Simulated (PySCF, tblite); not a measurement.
# C₄H₁₃GeNSi: geometry, infrared bands and NMR shifts

What infrared bands and NMR shifts should C₄H₁₃GeNSi (`C[C@@H]1[CH2][GeH2][N]([SiH3])C1`) show?

Computed with tblite 0.8.0 and PySCF 2.14.0, with density-fitted response routines of our own, on a single molecule in the gas phase. Atoms are numbered from 0 throughout.

### Step 1. Starting geometry

20 atoms, charge 0, multiplicity 1; geometry from: force field or distance geometry start.

Bonds of the start (Å): C0–C1 1.51, C1–C2 1.55, C2–Ge3 1.90, Ge3–N4 1.84, N4–Si5 1.80, N4–C6 1.48, C6–C1 1.55, C0–H7 1.11, C0–H8 1.11, C0–H9 1.11, C1–H10 1.12, C2–H11 1.11, C2–H12 1.12, Ge3–H13 1.56, Ge3–H14 1.56, Si5–H15 1.48, Si5–H16 1.47, Si5–H17 1.48, C6–H18 1.10, C6–H19 1.12.

### Step 2. Geometry optimisation with GFN2-xTB

What the job is given:

```
{"job": {"kind": "relax", "xc": "GFN2-xTB", "basis": "xTB"}, "charge": 0, "multiplicity": 1}
C     -2.487800     0.509100    -0.362800
C     -1.262500    -0.351200    -0.133300
C     -0.837200    -0.362600     1.354800
Ge     1.019300    -0.776200     1.260300
N      1.152200    -0.623100    -0.569000
Si     2.639900     0.308100    -0.965900
C     -0.054400     0.123400    -0.974900
H     -2.782000     0.474800    -1.428600
H     -3.340400     0.132900     0.249000
H     -2.300400     1.568500    -0.081800
H     -1.503000    -1.402000    -0.425800
H     -0.967900     0.642000     1.814300
H     -1.412200    -1.122200     1.939700
H      1.296600    -2.245900     1.703000
H      1.857500     0.288500     2.024300
H      2.611200     1.615800    -0.273800
H      2.727500     0.520900    -2.413200
H      3.823100    -0.451700    -0.514600
H     -0.261600    -0.058500    -2.042200
H      0.077100     1.220100    -0.813300
```

Launch:

```
OMP_NUM_THREADS=1 python probes_run.py task.json out
```

The driver reads the jobs from task.json and runs them one after another.

The log of the run:

```text
step      E/eV     max force
  0    -592.65267    1.665
  1    -592.78830    0.962
  2    -592.84831    0.517
  3    -592.87082    0.484
  4    -592.91078    0.391
  5    -592.93570    0.417
  6    -592.96886    0.564
  7    -592.99845    0.546
  8    -593.02604    0.386
  9    -593.04222    0.254
 10    -593.05225    0.240
 11    -593.05953    0.220
 12    -593.06833    0.253
 13    -593.07886    0.240
 14    -593.08922    0.227
 15    -593.09737    0.189
 16    -593.10416    0.216
 17    -593.11086    0.255
 18    -593.11743    0.217
 19    -593.12400    0.226
 20    -593.13026    0.249
 21    -593.13576    0.163
 22    -593.14016    0.155
 23    -593.14324    0.118
 24    -593.14545    0.153
 25    -593.14744    0.130
 26    -593.14953    0.097
 27    -593.15172    0.121
 28    -593.15372    0.141
 29    -593.15524    0.111
 30    -593.15652    0.077
 31    -593.15811    0.112
 32    -593.16049    0.195
 33    -593.16377    0.247
 34    -593.16715    0.204
 35    -593.16952    0.092
 36    -593.17096    0.083
 37    -593.17227    0.112
 38    -593.17413    0.144
 39    -593.17669    0.160
 40    -593.17961    0.152
 41    -593.18219    0.107
 42    -593.18407    0.096
 43    -593.18551    0.077
 44    -593.18683    0.083
 45    -593.18819    0.084
 46    -593.18964    0.104
 47    -593.19125    0.104
 48    -593.19297    0.097
 49    -593.19450    0.089
 50    -593.19537    0.071
 51    -593.19600    0.052
 52    -593.19658    0.061
 53    -593.19722    0.068
 54    -593.19781    0.066
 55    -593.19825    0.045
 56    -593.19859    0.036
 57    -593.19892    0.044
 58    -593.19925    0.050
 59    -593.19951    0.042
 60    -593.19970    0.035
 61    -593.19988    0.031
 62    -593.20014    0.046
 63    -593.20046    0.055
 64    -593.20069    0.034
 65    -593.20081    0.027
 66    -593.20090    0.029
 67    -593.20104    0.045
 68    -593.20125    0.056
 69    -593.20146    0.041
 70    -593.20162    0.032
 71    -593.20174    0.031
 72    -593.20192    0.048
 73    -593.20222    0.072
 74    -593.20267    0.077
 75    -593.20316    0.053
 76    -593.20361    0.051
 77    -593.20405    0.061
 78    -593.20460    0.062
 79    -593.20524    0.061
 80    -593.20573    0.040
 81    -593.20600    0.036
 82    -593.20620    0.036
 83    -593.20643    0.047
 84    -593.20665    0.038
 85    -593.20680    0.023
 86    -593.20687    0.018
 87    -593.20693    0.021
 88    -593.20701    0.023
 89    -593.20709    0.018
 90    -593.20713    0.010
 91    -593.20715    0.009
```

Step by step: (not every step is listed)

| step | energy from step 0 (eV) | largest force (eV/Å) |
| --- | --- | --- |
| 0 | 0.0000 | 1.6651 |
| 1 | -0.1356 | 0.9621 |
| 2 | -0.1956 | 0.5171 |
| 3 | -0.2182 | 0.4843 |
| 4 | -0.2581 | 0.3906 |
| 5 | -0.2830 | 0.4167 |
| 6 | -0.3162 | 0.5637 |
| 7 | -0.3458 | 0.5459 |
| 8 | -0.3734 | 0.3860 |
| 15 | -0.4447 | 0.1894 |
| 22 | -0.4875 | 0.1551 |
| 29 | -0.5026 | 0.1114 |
| 36 | -0.5183 | 0.0829 |
| 43 | -0.5328 | 0.0767 |
| 50 | -0.5427 | 0.0710 |
| 57 | -0.5463 | 0.0444 |
| 64 | -0.5480 | 0.0337 |
| 71 | -0.5491 | 0.0307 |
| 78 | -0.5519 | 0.0624 |
| 85 | -0.5541 | 0.0229 |
| 86 | -0.5542 | 0.0185 |
| 87 | -0.5543 | 0.0206 |
| 88 | -0.5543 | 0.0233 |
| 89 | -0.5544 | 0.0178 |
| 90 | -0.5545 | 0.0100 |
| 91 | -0.5545 | 0.0088 |

Close pairs (by a distance rule), those that changed most:

| bond | before (Å) | after (Å) | change (Å) |
| --- | --- | --- | --- |
| N4–Si5 | 1.799 | 1.722 | -0.078 |
| C2–Ge3 | 1.904 | 1.977 | +0.073 |
| Ge3–H13 | 1.560 | 1.510 | -0.050 |
| Ge3–H14 | 1.556 | 1.516 | -0.040 |
| C2–H12 | 1.118 | 1.089 | -0.029 |
| C0–H8 | 1.115 | 1.088 | -0.027 |
| C0–H9 | 1.112 | 1.088 | -0.023 |
| N4–C6 | 1.476 | 1.454 | -0.022 |

The next job starts from the end point, and lists it.

### Step 3. Harmonic vibrations with GFN2-xTB

What the job is given:

```
{"job": {"kind": "ir", "xc": "GFN2-xTB", "basis": "xTB"}, "charge": 0, "multiplicity": 1}
C     -2.538692     0.383237    -0.429226
C     -1.201565    -0.279654    -0.128259
C     -0.944093    -0.398750     1.374978
Ge     1.005277    -0.722685     1.441757
N      1.216120    -0.110914    -0.276130
Si     2.681050     0.194772    -1.127393
C     -0.026281     0.484066    -0.742038
H     -2.701620     0.446880    -1.502847
H     -3.353567    -0.188052     0.010711
H     -2.564619     1.390400    -0.017317
H     -1.192396    -1.287122    -0.559957
H     -1.176553     0.547214     1.869734
H     -1.565691    -1.171624     1.823728
H      1.521633    -2.139443     1.512732
H      1.782989     0.090725     2.456961
H      3.102490     1.603257    -1.032314
H      2.436053    -0.130888    -2.537443
H      3.671255    -0.680803    -0.503222
H     -0.066812     0.437176    -1.833867
H     -0.090129     1.542886    -0.454533
```

The log of the run:

```text
mode    cm-1     km/mol
  1      66.5      0.43
  2      95.0      1.62
  3     115.0      0.08
  4     154.0      0.67
  5     209.7      2.05
  6     216.4      1.66
  7     275.0      2.66
  8     313.7      7.79
  9     400.2      3.52
 10     403.9     27.11
 11     433.9     16.03
 12     482.1     38.81
 13     532.2     20.30
 14     572.0     77.50
 15     607.8    149.36
 16     629.6     69.48
 17     665.3    146.32
 18     744.9    195.65
 19     777.8     84.28
 20     791.8    151.34
 21     816.8    350.12
 22     840.0    289.21
 23     876.1     10.49
 24     917.5     95.31
 25     962.9     56.56
 26     985.3    113.56
 27    1011.9     16.20
 28    1097.2     16.37
 29    1121.4     64.09
 30    1153.2      6.33
 31    1163.2    108.35
 32    1200.3      0.72
 33    1240.9      8.48
 34    1289.1     15.92
 35    1330.4      4.66
 36    1343.7      3.49
 37    1412.4      2.23
 38    1455.0      0.97
 39    1499.4      2.39
 40    1501.2      1.49
 41    1504.1      1.65
 42    1868.8    325.95
 43    1933.9    486.86
 44    2152.6    398.58
 45    2205.2    268.92
 46    2254.1    308.80
 47    2854.4     70.66
 48    2918.2     47.42
 49    2942.4     56.25
 50    2945.1     55.54
 51    2988.0     31.55
 52    3023.5     47.49
 53    3028.2     41.53
 54    3034.5     31.24
```

The strongest bands and the atoms that carry them (share of the mass-weighted mode):

| cm⁻¹ | km/mol | atoms |
| --- | --- | --- |
| 745 | 195.7 | H17 55 %, H16 37 % |
| 817 | 350.1 | H16 43 %, H15 39 % |
| 840 | 289.2 | H14 45 %, H13 45 % |
| 1869 | 325.9 | H14 85 %, H13 14 % |
| 1934 | 486.9 | H13 85 %, H14 14 % |
| 2153 | 398.6 | H15 94 % |
| 2205 | 268.9 | H16 94 % |
| 2254 | 308.8 | H17 96 % |

### Step 4. NMR shieldings: PBE0/pcSseg-1

Same as in step 3 but for these lines:

```diff
@@ -1,2 +1,2 @@
-{"job": {"kind": "ir", "xc": "GFN2-xTB", "basis": "xTB"}, "charge": 0, "multiplicity": 1}
+{"job": {"kind": "nmr", "xc": "PBE0", "basis": "pcSseg-1"}, "charge": 0, "multiplicity": 1}
 C     -2.538692     0.383237    -0.429226
```

Level: GIAO PBE0/pcSseg-1 NMR shielding, non-relativistic, gas phase.

The log of the run:

```text
coarse grid: 71808 points
cycle   1  E = -2580.5152700313  dE = -3.401e-02  |g| = 9.709e-01  |ddm| = 4.049e+00
cycle   2  E = -2580.4231416733  dE =  9.213e-02  |g| = 1.132e+00  |ddm| = 1.357e+00
cycle   3  E = -2580.6051899561  dE = -1.820e-01  |g| = 1.919e-01  |ddm| = 9.885e-01
cycle   4  E = -2580.6125371284  dE = -7.347e-03  |g| = 6.892e-02  |ddm| = 2.168e-01
cycle   5  E = -2580.6133368728  dE = -7.997e-04  |g| = 1.078e-02  |ddm| = 6.859e-02
cycle   6  E = -2580.6133629193  dE = -2.605e-05  |g| = 3.743e-03  |ddm| = 1.449e-02
cycle   7  E = -2580.6133660875  dE = -3.168e-06  |g| = 7.479e-04  |ddm| = 3.687e-03
final grid: 150624 points
cycle   8  E = -2580.6134101778  dE = -3.936e-08  |g| = 8.746e-04  |ddm| = 2.620e-03
cycle   9  E = -2580.6134100596  dE =  1.182e-07  |g| = 1.173e-03  |ddm| = 1.863e-03
cycle  10  E = -2580.6134103524  dE = -2.928e-07  |g| = 1.041e-04  |ddm| = 1.013e-03
cycle  11  E = -2580.6134103549  dE = -2.523e-09  |g| = 3.168e-05  |ddm| = 1.459e-04
cycle  12  E = -2580.6134103551  dE = -1.901e-10  |g| = 3.794e-06  |ddm| = 2.803e-05
converged SCF energy = -2580.6134103551

GIAO shielding tensors (ppm)
atom      isotropic    diamagn.    paramagn.     s11        s22        s33       span
  0 C      165.289     245.241     -79.952    149.458    157.132    189.278     39.820
  1 C      145.546     247.902    -102.357    127.076    145.889    163.672     36.596
  2 C      162.759     252.161     -89.402    139.623    157.641    191.012     51.389
  3 Ge    1364.037    2755.913   -1391.876   1227.640   1334.146   1530.324    302.684
  4 N      254.027     331.904     -77.877    215.227    250.005    296.848     81.620
  5 Si     403.397     880.839    -477.442    353.128    375.977    481.087    127.959
  6 C      124.276     246.294    -122.018     94.337    121.498    156.994     62.657
  7 H       30.361      29.021       1.340     25.108     27.939     38.037     12.929
  8 H       30.305      28.530       1.774     25.500     27.951     37.464     11.964
  9 H       30.985      29.819       1.166     27.150     29.049     36.755      9.605
 10 H       29.820      33.173      -3.354     26.026     28.078     35.355      9.329
 11 H       30.907      31.897      -0.990     25.749     29.432     37.540     11.791
 12 H       30.239      31.027      -0.787     25.275     27.711     37.732     12.457
 13 H       26.697      29.741      -3.044     19.806     21.486     38.800     18.994
 14 H       26.704      29.382      -2.678     19.975     21.347     38.789     18.814
 15 H       26.961      29.187      -2.227     23.038     24.543     33.301     10.262
 16 H       26.950      29.744      -2.794     22.960     25.011     32.879      9.919
 17 H       27.050      29.530      -2.480     22.659     25.716     32.774     10.115
 18 H       28.687      32.775      -4.088     23.123     29.226     33.712     10.588
 19 H       29.284      32.805      -3.521     23.984     28.576     35.291     11.307
```

Run time: 82 s. Hardware: 1 thread of Arm Neoverse N1, shared host; peak memory 0.89 GiB.

The references, computed at this level on geometries of the same kind, shield at (ppm): 1H TMS 31.72, 13C TMS 186.9, 29Si TMS 349.2, 15N NH3 267.7, 73Ge GeMe4 1331. Their shielding less the atom's gives the shift. The references are single molecules in the gas phase, so shifts against H2O, NH3, PH3, H3PO4 or CFCl3 are not on the usual liquid scales and can be off by tens of ppm. Atoms listed in one row are averaged.

| atoms | environment | σ (ppm) | δ (ppm) |
| --- | --- | --- | --- |
| C6 | sp3 CH2 bonded to N | 124.3 | 62.6 |
| C1 | sp3 CH in a ring | 145.5 | 41.4 |
| C2 | sp3 CH2 bonded to Ge | 162.8 | 24.2 |
| C0 | methyl carbon | 165.3 | 21.6 |
| H13 | hydrogen on a germanium bonded to C, N, in a 5-membered ring | 26.70 | 5.02 |
| H14 | hydrogen on a germanium bonded to C, N, in a 5-membered ring | 26.70 | 5.01 |
| H15, H16, H17 | hydrogen on a silicon bonded to N | 26.99 | 4.73 |
| H18 | hydrogen on an sp3 CH2 bonded to N | 28.69 | 3.03 |
| H19 | hydrogen on an sp3 CH2 bonded to N | 29.28 | 2.43 |
| H10 | hydrogen on an sp3 CH in a ring | 29.82 | 1.90 |
| H12 | hydrogen on an sp3 CH2 bonded to Ge | 30.24 | 1.48 |
| H7, H8, H9 | hydrogen on a methyl carbon | 30.55 | 1.17 |
| H11 | hydrogen on an sp3 CH2 bonded to Ge | 30.91 | 0.81 |
| Ge3 | germanium bonded to C, N, 2 H, in a 5-membered ring | 1364 | -33 |
| N4 | nitrogen bonded to C, Ge, Si, in a 5-membered ring | 254.0 | 13.7 |
| Si5 | silicon bonded to N, 3 H | 403.4 | -54.2 |

The run also stored atomic charges by several schemes (e):

| atoms | Mulliken | IAO | Hirshfeld | ESP fit |
| --- | --- | --- | --- | --- |
| C0 | -0.18 | -0.42 | -0.12 | -0.61 |
| C1 | -0.38 | -0.09 | -0.03 | 0.46 |
| C2 | -0.42 | -0.50 | -0.15 | -0.52 |
| Ge3 | 0.65 | 0.73 | 0.38 | 0.49 |
| N4 | -1.00 | -0.75 | -0.27 | -0.44 |
| Si5 | 0.65 | 0.74 | 0.33 | 0.46 |
| C6 | 0.13 | -0.14 | -0.03 | -0.26 |

Mayer bond orders: C0–C1 1.04, C1–C2 0.98, C2–Ge3 0.96, Ge3–N4 0.80, N4–Si5 0.97, N4–C6 0.92, C6–C1 0.99.

Ring of atoms C1, C2, Ge3, N4, C6: NICS(0) -6.3, NICS(1) -3.6, NICS(1)zz -1.7 ppm (means of both faces).

### Step 5. Summary of results

```
                                                              quantity                                                     value
                             strongest single infrared mode (GFN2-xTB)                                     1934 cm⁻¹, 487 km/mol
                                          zero-point energy (GFN2-xTB)                                             96.3 kcal/mol
                                13C shifts against TMS (PBE0/pcSseg-1)                                62.6, 41.4, 24.2, 21.6 ppm
1H shifts against TMS (PBE0/pcSseg-1, means over atoms taken as alike)  5.02, 5.01, 4.73, 3.03, 2.43, 1.90, 1.48, 1.17, 0.81 ppm
                             73Ge shifts against GeMe4 (PBE0/pcSseg-1)                                                   -33 ppm
                                15N shifts against NH3 (PBE0/pcSseg-1)                                                  13.7 ppm
                               29Si shifts against TMS (PBE0/pcSseg-1)                                                 -54.2 ppm
```

**Reading.** Over 91 steps the energy fell by 0.554 eV; of the close pairs, N4–Si5 changed most, 1.799 to 1.722 Å. No mode is imaginary among the 54: a minimum at this level. The strongest single mode, at 1934 cm⁻¹, moves mainly H13. Unscaled tight-binding wavenumbers are off by several per cent, some by more. Its intensities can rank the bands wrongly. The most deshielded carbon is C6 (sp3 CH2 bonded to N), at 62.6 ppm: deshielded by the electronegative neighbour. At PBE0/pcSseg-1: The widest tensor belongs to Ge3: span 303 ppm, with a paramagnetic part of -1392 ppm. Spin-orbit coupling is left out, which matters for shieldings and couplings at and beside the heavy atoms.
